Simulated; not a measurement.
## C₂H₅BSi, SMILES C#CB[SiH3]: a rigid scan of one bond length, step by step

Computed with the Python package of the program (0.2.0).

The cells in order, each with its output:

**Cell 1**
```python
from dataclasses import dataclass
import warnings

import dft as az
import matplotlib.pyplot as plt
import numpy as np
```

**Cell 2**
```python
@dataclass(frozen=True)
class Settings:
    basis: str = "def2-SVP"
    xc: str = "cam_b3lyp"
```

**Cell 3**
```python
opts = Settings()

warnings.simplefilter("ignore", az.DeckWarning)
```

**Cell 4**
```python
system = (
    az.Crystal.molecule()
    .atom("C", [0.2774, 2.4627, -0.2649])
    .atom("C", [0.4673, 1.3484, -0.0393])
    .atom("B", [0.7456, -0.1185, 0.2508])
    .atom("Si", [-0.5195, -1.4564, 0.0078])
    .atom("H", [0.0181, 3.5158, -0.5037])
    .atom("H", [1.8491, -0.4169, 0.6504])
    .atom("H", [-0.9916, -1.4702, -1.3923])
    .atom("H", [-0.0159, -2.7707, 0.3613])
    .atom("H", [-1.742, -1.1405, 0.9129])
)
```

**Cell 5**
```python
symbols = [site.symbol for site in system.cartesian_sites]
start = np.array([site.position_ang for site in system.cartesian_sites])
axis = (start[6] - start[3]) / np.linalg.norm(start[6] - start[3])
moving = [6]
lengths, energies = [1.3, 1.359, 1.419, 1.478, 1.537, 1.596, 1.655, 1.744], []
for length in lengths:
    xyz = start.copy()
    xyz[moving] += (length - np.linalg.norm(start[6] - start[3])) * axis
    point = az.Crystal.molecule()
    for symbol, place in zip(symbols, xyz):
        point = point.atom(symbol, place.tolist())
    base = (
        point.calculation()
        .basis(gaussian=opts.basis)
        .functional(opts.xc)
    )
    report = base.run().report
    energies.append(report["free_energy_ev"])
    print(f"r = {length:6.3f} A  E = {energies[-1]:.5f} eV  <S^2> = {abs(report['mean_field']['state']['spin_squared']):.3f}")
```
Output:
```text
r =  1.300 A  E = -10699.34397 eV  <S^2> = 0.000
r =  1.359 A  E = -10699.59482 eV  <S^2> = 0.000
r =  1.419 A  E = -10699.73794 eV  <S^2> = 0.000
r =  1.478 A  E = -10699.79226 eV  <S^2> = 0.000
r =  1.537 A  E = -10699.77988 eV  <S^2> = 0.000
r =  1.596 A  E = -10699.71597 eV  <S^2> = 0.000
r =  1.655 A  E = -10699.61260 eV  <S^2> = 0.000
r =  1.744 A  E = -10699.40268 eV  <S^2> = 0.000
```

**Cell 6**
```python
# quartic fit about the minimum
fit = np.polynomial.Polynomial.fit(lengths, np.array(energies) - min(energies), 4).convert()
roots = [r.real for r in fit.deriv().roots() if abs(r.imag) < 1e-9 and fit.deriv(2)(r.real) > 0]
r_e = min(roots, key=lambda r: abs(r - lengths[int(np.argmin(energies))]))
print(f"minimum of the fit at {r_e:.4f} A, force constant {fit.deriv(2)(r_e):.2f} eV/A^2")
plt.figure(figsize=(4.5, 3))
plt.plot(lengths, np.array(energies) - min(energies), "o-")
plt.xlabel("bond length (A)")
plt.ylabel("E - E(min) (eV)")
plt.tight_layout()
plt.savefig("scan.png", dpi=100)
```
Output:
```text
minimum of the fit at 1.4945 A, force constant 17.81 eV/A^2
```

Notes:
- Total energies depend on the basis set; only differences at equal settings carry meaning.
- The rest of the molecule is held rigid at a force-field or estimated start geometry, and the basis set is modest; single-reference methods fail as a bond breaks.
- The orbitals are restricted, so S² is zero by construction.
- Hardware and time: 17 s on 1 thread of Arm Neoverse V2 (shared host), peak memory 0.27 GiB.
